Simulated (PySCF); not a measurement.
# C2H8AlBrS: core binding energies at several levels of theory, part 2 of 3

PySCF 2.14.0. Atoms count from 0.

## (6) Core holes by ΔSCF: PBE, X2C

Job settings and geometry (Å):

```
{"job": {"kind": "xps", "xc": "PBE"}, "charge": 0, "multiplicity": 1}
C     -1.347887    -1.118428     0.159594
S     -0.388465     0.009460    -0.872941
C     -0.551788     1.554846     0.045090
Al     1.891568    -0.623888    -0.232485
Br     2.951666     1.194976    -1.175743
H     -2.406014    -0.824224     0.145174
H     -1.242112    -2.119810    -0.279183
H     -0.957375    -1.123057     1.187449
H     -1.588227     1.912849    -0.016564
H     -0.242401     1.411377     1.090203
H      0.126092     2.271442    -0.438254
H      2.056284    -2.019823    -0.975746
H      1.703718    -0.542026     1.352861
```

Method: delta-SCF UKS PBE, pcX-2 on the ionised atom, pcseg-1 elsewhere, spin-free X2C.

The log of the run:

```text
ground state, core basis on atom 0 (C), 162 functions
  cycle   1  E = -3320.89680575  |g| = 4.04e-01
  cycle   2  E = -3320.86288764  |g| = 5.48e-01
  cycle   3  E = -3320.94433362  |g| = 8.27e-02
  cycle   4  E = -3320.94657213  |g| = 2.00e-02
  cycle   5  E = -3320.94668622  |g| = 4.70e-03
  cycle   6  E = -3320.94669338  |g| = 1.31e-03
  cycle   7  E = -3320.94669677  |g| = 2.49e-04
  E(ground) = -3320.95005986 Eh
hole in C 1s of atom 0
  cycle   1  E = -3309.67654485  |g| = 1.52e+00
  cycle   2  E = -3299.13468738  |g| = 4.01e+00
  cycle   3  E = -3309.90092996  |g| = 7.22e-01
  cycle   4  E = -3308.64472204  |g| = 1.14e+00
  cycle   5  E = -3310.19154282  |g| = 2.82e-01
  cycle   6  E = -3310.23497305  |g| = 9.66e-02
  cycle   7  E = -3310.24110658  |g| = 5.94e-02
  cycle   8  E = -3310.24339792  |g| = 8.94e-03
  cycle   9  E = -3310.24344203  |g| = 5.34e-03
  cycle  10  E = -3310.24346272  |g| = 7.92e-04
  cycle  11  E = -3310.24346336  |g| = 3.76e-04
  E(ion) = -3310.24676462 Eh   <S^2> = 0.7632   hole on atom = 1.000   binding energy = 291.251 eV
ground state, core basis on atom 1 (S), 173 functions
  cycle   1  E = -3321.08675377  |g| = 3.54e-01
  cycle   2  E = -3321.08673560  |g| = 5.08e-02
  cycle   3  E = -3321.08646674  |g| = 5.19e-02
  cycle   4  E = -3321.08701815  |g| = 1.13e-02
  cycle   5  E = -3321.08705576  |g| = 3.03e-03
  cycle   6  E = -3321.08705865  |g| = 4.40e-04
  E(ground) = -3321.09074680 Eh
hole in S 1s of atom 1
  cycle   1  E = -3228.93585002  |g| = 5.18e+00
  cycle   2  E = -3223.58688120  |g| = 3.47e+00
  cycle   3  E = -3185.86387920  |g| = 5.90e+00
  cycle   4  E = -3229.01800429  |g| = 1.34e+00
  cycle   5  E = -3229.97633683  |g| = 5.14e-01
  cycle   6  E = -3230.06118182  |g| = 4.24e-01
  cycle   7  E = -3230.15036769  |g| = 6.80e-02
  cycle   8  E = -3230.15296837  |g| = 2.99e-02
  cycle   9  E = -3230.15340923  |g| = 8.98e-03
  cycle  10  E = -3230.15345135  |g| = 3.17e-03
  cycle  11  E = -3230.15345554  |g| = 6.72e-04
  cycle  12  E = -3230.15345705  |g| = 1.97e-04
  E(ion) = -3230.15696851 Eh   <S^2> = 0.7512   hole on atom = 1.000   binding energy = 2474.434 eV
hole in S 2p of atom 1
  cycle   1  E = -3314.39901134  |g| = 1.54e+00
  cycle   2  E = -3308.96021524  |g| = 2.71e+00
  cycle   3  E = -3314.10738543  |g| = 1.02e+00
  cycle   4  E = -3314.80062253  |g| = 2.20e-01
  cycle   5  E = -3314.79989184  |g| = 2.64e-01
  cycle   6  E = -3314.83720497  |g| = 2.72e-02
  cycle   7  E = -3314.83768407  |g| = 1.13e-02
  cycle   8  E = -3314.83777845  |g| = 3.06e-03
  cycle   9  E = -3314.83778354  |g| = 1.06e-03
  cycle  10  E = -3314.83778309  |g| = 4.47e-04
  E(ion) = -3314.84126626 Eh   <S^2> = 0.7514   hole on atom = 1.001   binding energy = 170.057 eV
  2p3/2 = 169.777 eV   2p1/2 = 171.018 eV
ground state, core basis on atom 3 (Al), 173 functions
  cycle   1  E = -3320.98929697  |g| = 2.27e-01
  cycle   2  E = -3320.98926734  |g| = 4.07e-02
  cycle   3  E = -3320.98913189  |g| = 4.01e-02
  cycle   4  E = -3320.98948244  |g| = 9.53e-03
  cycle   5  E = -3320.98950807  |g| = 1.22e-03
  cycle   6  E = -3320.98950768  |g| = 2.26e-04
  E(ground) = -3320.99291934 Eh
hole in Al 1s of atom 3
  cycle   1  E = -3262.49231949  |g| = 4.05e+00
  cycle   2  E = -3261.97027023  |g| = 2.43e+00
  cycle   3  E = -3262.78541544  |g| = 9.70e-01
  cycle   4  E = -3263.36612311  |g| = 4.96e-01
  cycle   5  E = -3263.52949557  |g| = 9.09e-02
  cycle   6  E = -3263.53199847  |g| = 6.13e-02
  cycle   7  E = -3263.53448064  |g| = 1.56e-02
  cycle   8  E = -3263.53463190  |g| = 3.76e-03
  cycle   9  E = -3263.53464189  |g| = 9.43e-04
  cycle  10  E = -3263.53464150  |g| = 3.81e-04
  E(ion) = -3263.53812498 Eh   <S^2> = 0.7516   hole on atom = 1.000   binding energy = 1563.425 eV
hole in Al 2p of atom 3
  cycle   1  E = -3317.77813095  |g| = 1.09e+00
  cycle   2  E = -3317.31679879  |g| = 1.29e+00
  cycle   3  E = -3317.94906862  |g| = 3.98e-01
  cycle   4  E = -3318.06330917  |g| = 1.12e-01
  cycle   5  E = -3318.07096023  |g| = 3.23e-02
  cycle   6  E = -3318.07160120  |g| = 1.24e-02
  cycle   7  E = -3318.07169053  |g| = 2.51e-03
  cycle   8  E = -3318.07169951  |g| = 7.84e-04
  cycle   9  E = -3318.07169959  |g| = 1.39e-04
  E(ion) = -3318.07517635 Eh   <S^2> = 0.7517   hole on atom = 1.003   binding energy = 79.396 eV
  2p3/2 = 79.344 eV   2p1/2 = 79.789 eV
```

Run time: 24 s. Hardware: 1 thread of Arm Neoverse V1, shared host; peak memory 0.63 GiB.

The holes in one table. −ε is the ground-state orbital energy:

| hole | stands for | environment | ΔSCF (eV; 2p as the shell's mean) | −ε (eV) | ⟨S²⟩ |
| --- | --- | --- | --- | --- | --- |
| C1s on C0 | C0, C2 | methyl carbon bonded to S | 291.25 | 270.8 | 0.763 |
| S1s on S1 | S1 | sulfur bonded to 2 C, Al | 2474.43 | 2404.5 | 0.751 |
| S2p on S1 | S1 | sulfur bonded to 2 C, Al | 170.19 | 156.3 | 0.751 |
| Al1s on Al3 | Al3 | aluminium bonded to Br, S, 2 H | 1563.42 | 1509.3 | 0.752 |
| Al2p on Al3 | Al3 | aluminium bonded to Br, S, 2 H | 79.49 | 68.5 | 0.752 |

Each hole run stands for the others of its class of like atoms.

With the spin-orbit splitting: S1 2p3/2 169.78, 2p1/2 171.02 eV; Al3 2p3/2 79.34, 2p1/2 79.79 eV. The table gives each 2p level as the mean over the whole 2p shell (two parts 2p3/2, one part 2p1/2), which differs a little from the single hole in the log.

## (7) Core holes by ΔSCF: HF, X2C

Same as in step 6 but for these lines:

```diff
@@ -1,2 +1,2 @@
-{"job": {"kind": "xps", "xc": "PBE"}, "charge": 0, "multiplicity": 1}
+{"job": {"kind": "xps", "xc": "HF"}, "charge": 0, "multiplicity": 1}
 C     -1.347887    -1.118428     0.159594
```

Level: delta-SCF UKS HF, pcX-2 on the ionised atom, pcseg-1 elsewhere, spin-free X2C.

The log of the run:

```text
ground state, core basis on atom 0 (C), 162 functions
  cycle   1  E = -3318.08304809  |g| = 4.32e-01
  cycle   2  E = -3318.14991457  |g| = 1.82e-01
  cycle   3  E = -3318.15908452  |g| = 4.16e-02
  cycle   4  E = -3318.15998415  |g| = 7.24e-03
  cycle   5  E = -3318.16001021  |g| = 2.30e-03
  cycle   6  E = -3318.16001360  |g| = 6.78e-04
  cycle   7  E = -3318.16001393  |g| = 1.65e-04
  E(ground) = -3318.16001393 Eh
hole in C 1s of atom 0
  cycle   1  E = -3306.85846793  |g| = 1.49e+00
  cycle   2  E = -3307.18973675  |g| = 8.18e-01
  cycle   3  E = -3307.41523510  |g| = 1.16e-01
  cycle   4  E = -3307.42146321  |g| = 2.48e-02
  cycle   5  E = -3307.42220412  |g| = 1.59e-02
  cycle   6  E = -3307.43395308  |g| = 2.07e-01
  cycle   7  E = -3307.44488677  |g| = 3.95e-01
  cycle   8  E = -3307.44904094  |g| = 4.79e-01
  cycle   9  E = -3307.42596086  |g| = 1.60e-01
  cycle  10  E = -3307.42367996  |g| = 1.30e-01
  cycle  11  E = -3307.42250056  |g| = 1.02e-01
  cycle  12  E = -3307.42176023  |g| = 7.95e-02
  cycle  13  E = -3307.42150944  |g| = 7.25e-02
  cycle  14  E = -3307.42150994  |g| = 7.24e-02
  cycle  15  E = -3307.42148119  |g| = 7.30e-02
  cycle  16  E = -3307.42191835  |g| = 6.77e-02
  cycle  17  E = -3307.42246568  |g| = 8.41e-02
  cycle  18  E = -3307.42286434  |g| = 2.49e-02
  cycle  19  E = -3307.43211843  |g| = 2.03e-01
  cycle  20  E = -3307.42716121  |g| = 1.74e-01
  cycle  21  E = -3307.42484946  |g| = 1.20e-01
  cycle  22  E = -3307.42220451  |g| = 5.40e-02
  cycle  23  E = -3307.42219945  |g| = 5.32e-02
  cycle  24  E = -3307.42216574  |g| = 5.62e-02
  cycle  25  E = -3307.42234139  |g| = 4.84e-02
  cycle  26  E = -3307.42268805  |g| = 3.95e-02
  cycle  27  E = -3307.42271631  |g| = 3.44e-02
  cycle  28  E = -3307.42286301  |g| = 3.30e-02
  cycle  29  E = -3307.42274755  |g| = 2.95e-02
  cycle  30  E = -3307.42275685  |g| = 2.92e-02
  cycle  31  E = -3307.42278705  |g| = 2.88e-02
  cycle  32  E = -3307.42279832  |g| = 2.97e-02
  cycle  33  E = -3307.42278583  |g| = 2.98e-02
  cycle  34  E = -3307.42283283  |g| = 3.14e-02
  cycle  35  E = -3307.42291376  |g| = 2.54e-02
  cycle  36  E = -3307.42283308  |g| = 3.20e-02
  cycle  37  E = -3307.42297742  |g| = 2.29e-02
  cycle  38  E = -3307.42381086  |g| = 3.79e-02
  cycle  39  E = -3307.42318946  |g| = 2.31e-02
  cycle  40  E = -3307.42295517  |g| = 1.41e-02
  cycle  41  E = -3307.42295080  |g| = 1.27e-02
  cycle  42  E = -3307.42305922  |g| = 1.62e-02
  cycle  43  E = -3307.42330845  |g| = 2.02e-02
  cycle  44  E = -3307.42420074  |g| = 4.09e-02
  cycle  45  E = -3307.42299585  |g| = 1.11e-02
  cycle  46  E = -3307.42298407  |g| = 9.25e-03
  cycle  47  E = -3307.42298071  |g| = 7.34e-03
  cycle  48  E = -3307.42299180  |g| = 5.14e-03
  cycle  49  E = -3307.42300331  |g| = 3.60e-03
  cycle  50  E = -3307.42303680  |g| = 2.46e-03
hole again with damping 0.5
  cycle   1  E = -3306.85846793  |g| = 1.49e+00
  cycle   2  E = -3307.18973675  |g| = 8.18e-01
  cycle   3  E = -3307.41455265  |g| = 1.28e-01
  cycle   4  E = -3307.42027747  |g| = 4.61e-02
  cycle   5  E = -3307.42116652  |g| = 2.98e-02
  cycle   6  E = -3307.42203703  |g| = 1.77e-02
  cycle   7  E = -3307.42254393  |g| = 1.16e-02
  cycle   8  E = -3307.42332520  |g| = 1.00e-02
  cycle   9  E = -3307.43674031  |g| = 2.50e-01
  cycle  10  E = -3307.43232862  |g| = 1.82e-01
  cycle  11  E = -3307.43443673  |g| = 1.73e-01
  cycle  12  E = -3307.42261154  |g| = 1.71e-01
  cycle  13  E = -3307.42369366  |g| = 1.20e-01
  cycle  14  E = -3307.42294408  |g| = 5.66e-02
  cycle  15  E = -3307.42260478  |g| = 3.87e-02
  cycle  16  E = -3307.42300466  |g| = 3.74e-02
  cycle  17  E = -3307.42283116  |g| = 3.69e-02
  cycle  18  E = -3307.42296570  |g| = 4.15e-02
  cycle  19  E = -3307.42296813  |g| = 3.53e-02
  cycle  20  E = -3307.42286981  |g| = 3.04e-02
  cycle  21  E = -3307.42293601  |g| = 2.91e-02
  cycle  22  E = -3307.42284456  |g| = 2.64e-02
  cycle  23  E = -3307.42290753  |g| = 2.00e-02
  cycle  24  E = -3307.42696454  |g| = 7.06e-02
  cycle  25  E = -3307.42681453  |g| = 8.45e-02
  cycle  26  E = -3307.42407359  |g| = 4.69e-02
  cycle  27  E = -3307.42430429  |g| = 5.12e-02
  cycle  28  E = -3307.42487696  |g| = 6.77e-02
  cycle  29  E = -3307.42341879  |g| = 3.03e-02
  cycle  30  E = -3307.42317212  |g| = 2.19e-02
  cycle  31  E = -3307.42297306  |g| = 1.65e-02
  cycle  32  E = -3307.42297701  |g| = 1.56e-02
  cycle  33  E = -3307.42294562  |g| = 1.42e-02
  cycle  34  E = -3307.42295663  |g| = 1.28e-02
  cycle  35  E = -3307.42296193  |g| = 1.18e-02
  cycle  36  E = -3307.42298629  |g| = 8.10e-03
  cycle  37  E = -3307.42301832  |g| = 6.71e-03
  cycle  38  E = -3307.42299145  |g| = 4.89e-03
  cycle  39  E = -3307.42300682  |g| = 1.81e-03
  cycle  40  E = -3307.42304149  |g| = 2.15e-03
  cycle  41  E = -3307.42308143  |g| = 3.41e-03
  cycle  42  E = -3307.42307776  |g| = 3.29e-03
  cycle  43  E = -3307.42301174  |g| = 1.31e-03
  cycle  44  E = -3307.42299496  |g| = 9.25e-05
  E(ion) = -3307.42299496 Eh   <S^2> = 0.7980   hole on atom = 1.000   binding energy = 292.169 eV
ground state, core basis on atom 1 (S), 173 functions
  cycle   1  E = -3318.30098899  |g| = 9.94e-02
  cycle   2  E = -3318.30125492  |g| = 9.80e-03
  cycle   3  E = -3318.30127259  |g| = 3.22e-03
  cycle   4  E = -3318.30127575  |g| = 1.10e-03
  cycle   5  E = -3318.30127644  |g| = 3.29e-04
  E(ground) = -3318.30127644 Eh
hole in S 1s of atom 1
  cycle   1  E = -3225.99765917  |g| = 5.05e+00
  cycle   2  E = -3227.01624938  |g| = 1.16e+00
  cycle   3  E = -3227.17466380  |g| = 1.52e-01
  cycle   4  E = -3227.18267306  |g| = 3.32e-02
  cycle   5  E = -3227.18318428  |g| = 6.30e-03
  cycle   6  E = -3227.18323143  |g| = 3.01e-03
  cycle   7  E = -3227.18324523  |g| = 1.51e-03
  cycle   8  E = -3227.18325118  |g| = 6.92e-04
  cycle   9  E = -3227.18325264  |g| = 2.55e-04
  E(ion) = -3227.18325264 Eh   <S^2> = 0.7544   hole on atom = 1.000   binding energy = 2479.448 eV
hole in S 2p of atom 1
  cycle   1  E = -3311.60425349  |g| = 1.49e+00
  cycle   2  E = -3311.95662603  |g| = 5.70e-01
  cycle   3  E = -3312.03141649  |g| = 4.35e-02
  cycle   4  E = -3312.03278872  |g| = 1.85e-02
  cycle   5  E = -3312.03308444  |g| = 7.87e-03
  cycle   6  E = -3312.03320001  |g| = 4.43e-03
  cycle   7  E = -3312.03324894  |g| = 2.09e-03
  cycle   8  E = -3312.03326265  |g| = 6.75e-04
  cycle   9  E = -3312.03326375  |g| = 2.27e-04
  E(ion) = -3312.03326375 Eh   <S^2> = 0.7657   hole on atom = 1.001   binding energy = 170.561 eV
  2p3/2 = 170.149 eV   2p1/2 = 171.333 eV
ground state, core basis on atom 3 (Al), 173 functions
  cycle   1  E = -3318.20465096  |g| = 6.38e-02
  cycle   2  E = -3318.20487448  |g| = 6.86e-03
  cycle   3  E = -3318.20488940  |g| = 2.00e-03
  cycle   4  E = -3318.20489135  |g| = 7.33e-04
  cycle   5  E = -3318.20489173  |g| = 1.65e-04
  E(ground) = -3318.20489173 Eh
hole in Al 1s of atom 3
  cycle   1  E = -3259.61064199  |g| = 3.96e+00
  cycle   2  E = -3260.50090241  |g| = 9.89e-01
  cycle   3  E = -3260.60830699  |g| = 1.02e-01
  cycle   4  E = -3260.61267551  |g| = 3.13e-02
  cycle   5  E = -3260.61329069  |g| = 5.19e-03
  cycle   6  E = -3260.61333032  |g| = 2.03e-03
  cycle   7  E = -3260.61334047  |g| = 1.14e-03
  cycle   8  E = -3260.61334428  |g| = 5.74e-04
  cycle   9  E = -3260.61334546  |g| = 2.19e-04
  E(ion) = -3260.61334546 Eh   <S^2> = 0.7547   hole on atom = 1.000   binding energy = 1567.146 eV
hole in Al 2p of atom 3
  cycle   1  E = -3315.00695782  |g| = 1.07e+00
  cycle   2  E = -3315.25079754  |g| = 3.78e-01
  cycle   3  E = -3315.28510153  |g| = 4.56e-02
  cycle   4  E = -3315.28623362  |g| = 1.62e-02
  cycle   5  E = -3315.28646595  |g| = 5.49e-03
  cycle   6  E = -3315.28653185  |g| = 2.64e-03
  cycle   7  E = -3315.28655052  |g| = 1.20e-03
  cycle   8  E = -3315.28655446  |g| = 4.52e-04
  E(ion) = -3315.28655446 Eh   <S^2> = 0.7594   hole on atom = 1.003   binding energy = 79.412 eV
  2p3/2 = 79.311 eV   2p1/2 = 79.714 eV
```

It took 77 s on 1 thread of Arm Neoverse V1, shared host; peak memory 0.7 GiB.

Binding energies by hole, beside the orbital energy of the ground state; the difference holds orbital relaxation and, for a density functional, its self-interaction error:

```
       hole  stands for                     environment  ΔSCF (eV; 2p as the shell's mean)  −ε (eV)   ⟨S²⟩
  C1s on C0      C0, C2       methyl carbon bonded to S                             292.17    307.5  0.798
  S1s on S1          S1        sulfur bonded to 2 C, Al                            2479.45   2511.7  0.754
  S2p on S1          S1        sulfur bonded to 2 C, Al                             170.54    182.2  0.766
Al1s on Al3         Al3  aluminium bonded to Br, S, 2 H                            1567.15   1594.4  0.755
Al2p on Al3         Al3  aluminium bonded to Br, S, 2 H                              79.45     87.1  0.759
```

Each hole run stands for the others of its class of like atoms.

With the spin-orbit splitting: S1 2p3/2 170.15, 2p1/2 171.33 eV; Al3 2p3/2 79.31, 2p1/2 79.71 eV. The table gives each 2p level as the mean over the whole 2p shell (two parts 2p3/2, one part 2p1/2), which differs a little from the single hole in the log.

## (8) X-ray photoelectron lines: SCAN, X2C

Same as in step 7 but for these lines:

```diff
@@ -1,2 +1,2 @@
-{"job": {"kind": "xps", "xc": "HF"}, "charge": 0, "multiplicity": 1}
+{"job": {"kind": "xps", "basis": "pcX-1"}, "charge": 0, "multiplicity": 1}
 C     -1.347887    -1.118428     0.159594
```

Level: delta-SCF UKS SCAN, pcX-1 on the ionised atom, pcseg-1 elsewhere, spin-free X2C.

The log of the run:

```text
ground state, core basis on atom 0 (C), 141 functions
  cycle   1  E = -3321.63731294  |g| = 3.62e-01
  cycle   2  E = -3321.63290779  |g| = 4.00e-01
  cycle   3  E = -3321.67583678  |g| = 7.24e-02
  cycle   4  E = -3321.67745730  |g| = 1.88e-02
  cycle   5  E = -3321.67756138  |g| = 4.71e-03
  cycle   6  E = -3321.67756771  |g| = 1.73e-03
  cycle   7  E = -3321.67756759  |g| = 4.80e-04
  E(ground) = -3321.87320333 Eh
hole in C 1s of atom 0
  cycle   1  E = -3310.37063087  |g| = 1.50e+00
  cycle   2  E = -3303.74234679  |g| = 3.03e+00
  cycle   3  E = -3310.54932029  |g| = 7.02e-01
  cycle   4  E = -3310.88366735  |g| = 3.09e-01
  cycle   5  E = -3310.92794618  |g| = 1.44e-01
  cycle   6  E = -3310.93902084  |g| = 3.51e-02
  cycle   7  E = -3310.93976044  |g| = 1.07e-02
  cycle   8  E = -3310.93982416  |g| = 4.50e-03
  cycle   9  E = -3310.93983895  |g| = 1.97e-03
  cycle  10  E = -3310.93984450  |g| = 9.10e-04
  cycle  11  E = -3310.93984635  |g| = 3.72e-04
  E(ion) = -3311.13594475 Eh   <S^2> = 0.7743   hole on atom = 1.000   binding energy = 292.176 eV
ground state, core basis on atom 1 (S), 153 functions
  cycle   1  E = -3321.82316642  |g| = 2.63e-01
  cycle   2  E = -3321.82268213  |g| = 6.48e-02
  cycle   3  E = -3321.82188911  |g| = 8.50e-02
  cycle   4  E = -3321.82383368  |g| = 4.50e-03
  cycle   5  E = -3321.82383307  |g| = 2.66e-03
  cycle   6  E = -3321.82383451  |g| = 3.87e-04
  E(ground) = -3322.00386095 Eh
hole in S 1s of atom 1
  cycle   1  E = -3229.52764182  |g| = 5.08e+00
  cycle   2  E = -3225.16703322  |g| = 2.93e+00
  cycle   3  E = -3187.63763432  |g| = 5.63e+00
  cycle   4  E = -3229.69898875  |g| = 1.29e+00
  cycle   5  E = -3230.60298416  |g| = 4.19e-01
  cycle   6  E = -3230.68657482  |g| = 3.35e-01
  cycle   7  E = -3230.74197927  |g| = 7.29e-02
  cycle   8  E = -3230.74451346  |g| = 2.45e-02
  cycle   9  E = -3230.74483039  |g| = 6.05e-03
  cycle  10  E = -3230.74484928  |g| = 2.81e-03
  cycle  11  E = -3230.74485328  |g| = 5.09e-04
  cycle  12  E = -3230.74485130  |g| = 2.84e-04
  E(ion) = -3230.91715150 Eh   <S^2> = 0.7516   hole on atom = 1.000   binding energy = 2478.596 eV
hole in S 2p of atom 1
  cycle   1  E = -3315.08581087  |g| = 1.52e+00
  cycle   2  E = -3310.62698659  |g| = 2.33e+00
  cycle   3  E = -3314.82101863  |g| = 1.01e+00
  cycle   4  E = -3315.47542932  |g| = 2.52e-01
  cycle   5  E = -3315.50378644  |g| = 2.09e-01
  cycle   6  E = -3315.52812817  |g| = 2.13e-02
  cycle   7  E = -3315.52836664  |g| = 1.02e-02
  cycle   8  E = -3315.52844005  |g| = 2.64e-03
  cycle   9  E = -3315.52844683  |g| = 9.89e-04
  cycle  10  E = -3315.52844698  |g| = 5.46e-04
  cycle  11  E = -3315.52844720  |g| = 2.64e-04
  E(ion) = -3315.71580843 Eh   <S^2> = 0.7530   hole on atom = 1.001   binding energy = 171.107 eV
  2p3/2 = 170.888 eV   2p1/2 = 172.135 eV
ground state, core basis on atom 3 (Al), 153 functions
  cycle   1  E = -3321.75296219  |g| = 1.59e-01
  cycle   2  E = -3321.75259049  |g| = 6.62e-02
  cycle   3  E = -3321.75283725  |g| = 5.10e-02
  cycle   4  E = -3321.75359365  |g| = 8.79e-03
  cycle   5  E = -3321.75360892  |g| = 1.91e-03
  cycle   6  E = -3321.75360942  |g| = 1.32e-04
  E(ground) = -3321.91274906 Eh
hole in Al 1s of atom 3
  cycle   1  E = -3263.16946711  |g| = 3.97e+00
  cycle   2  E = -3263.14956067  |g| = 2.08e+00
  cycle   3  E = -3263.72135186  |g| = 7.75e-01
  cycle   4  E = -3264.10600572  |g| = 3.37e-01
  cycle   5  E = -3264.18424009  |g| = 4.85e-02
  cycle   6  E = -3264.18515030  |g| = 2.50e-02
  cycle   7  E = -3264.18553232  |g| = 9.21e-03
  cycle   8  E = -3264.18557819  |g| = 2.74e-03
  cycle   9  E = -3264.18558207  |g| = 5.57e-04
  cycle  10  E = -3264.18558151  |g| = 1.43e-04
  E(ion) = -3264.34677241 Eh   <S^2> = 0.7522   hole on atom = 1.000   binding energy = 1566.450 eV
hole in Al 2p of atom 3
  cycle   1  E = -3318.51348987  |g| = 1.08e+00
  cycle   2  E = -3318.30502195  |g| = 1.06e+00
  cycle   3  E = -3318.72291560  |g| = 3.24e-01
  cycle   4  E = -3318.80041001  |g| = 7.76e-02
  cycle   5  E = -3318.80394076  |g| = 2.01e-02
  cycle   6  E = -3318.80413865  |g| = 1.09e-02
  cycle   7  E = -3318.80420506  |g| = 2.88e-03
  cycle   8  E = -3318.80421014  |g| = 5.07e-04
  cycle   9  E = -3318.80420871  |g| = 1.61e-04
  E(ion) = -3318.96867217 Eh   <S^2> = 0.7517   hole on atom = 1.004   binding energy = 80.112 eV
  2p3/2 = 80.124 eV   2p1/2 = 80.616 eV
```

Run time: 32 s. Hardware: 1 thread of Arm Neoverse V1, shared host; peak memory 0.48 GiB.

The holes in one table. −ε is the ground-state orbital energy:

```
       hole  stands for                     environment  ΔSCF (eV; 2p as the shell's mean)  −ε (eV)   ⟨S²⟩
  C1s on C0      C0, C2       methyl carbon bonded to S                             292.18    275.3  0.774
  S1s on S1          S1        sulfur bonded to 2 C, Al                            2478.60   2416.5  0.752
  S2p on S1          S1        sulfur bonded to 2 C, Al                             171.30    159.7  0.753
Al1s on Al3         Al3  aluminium bonded to Br, S, 2 H                            1566.45   1518.1  0.752
Al2p on Al3         Al3  aluminium bonded to Br, S, 2 H                              80.29     70.6  0.752
```

Each hole run stands for the others of its class of like atoms.

With the spin-orbit splitting: S1 2p3/2 170.89, 2p1/2 172.14 eV; Al3 2p3/2 80.12, 2p1/2 80.62 eV. The table gives each 2p level as the mean over the whole 2p shell (two parts 2p3/2, one part 2p1/2), which differs a little from the single hole in the log.

(Part 2 of 3 ends here.)
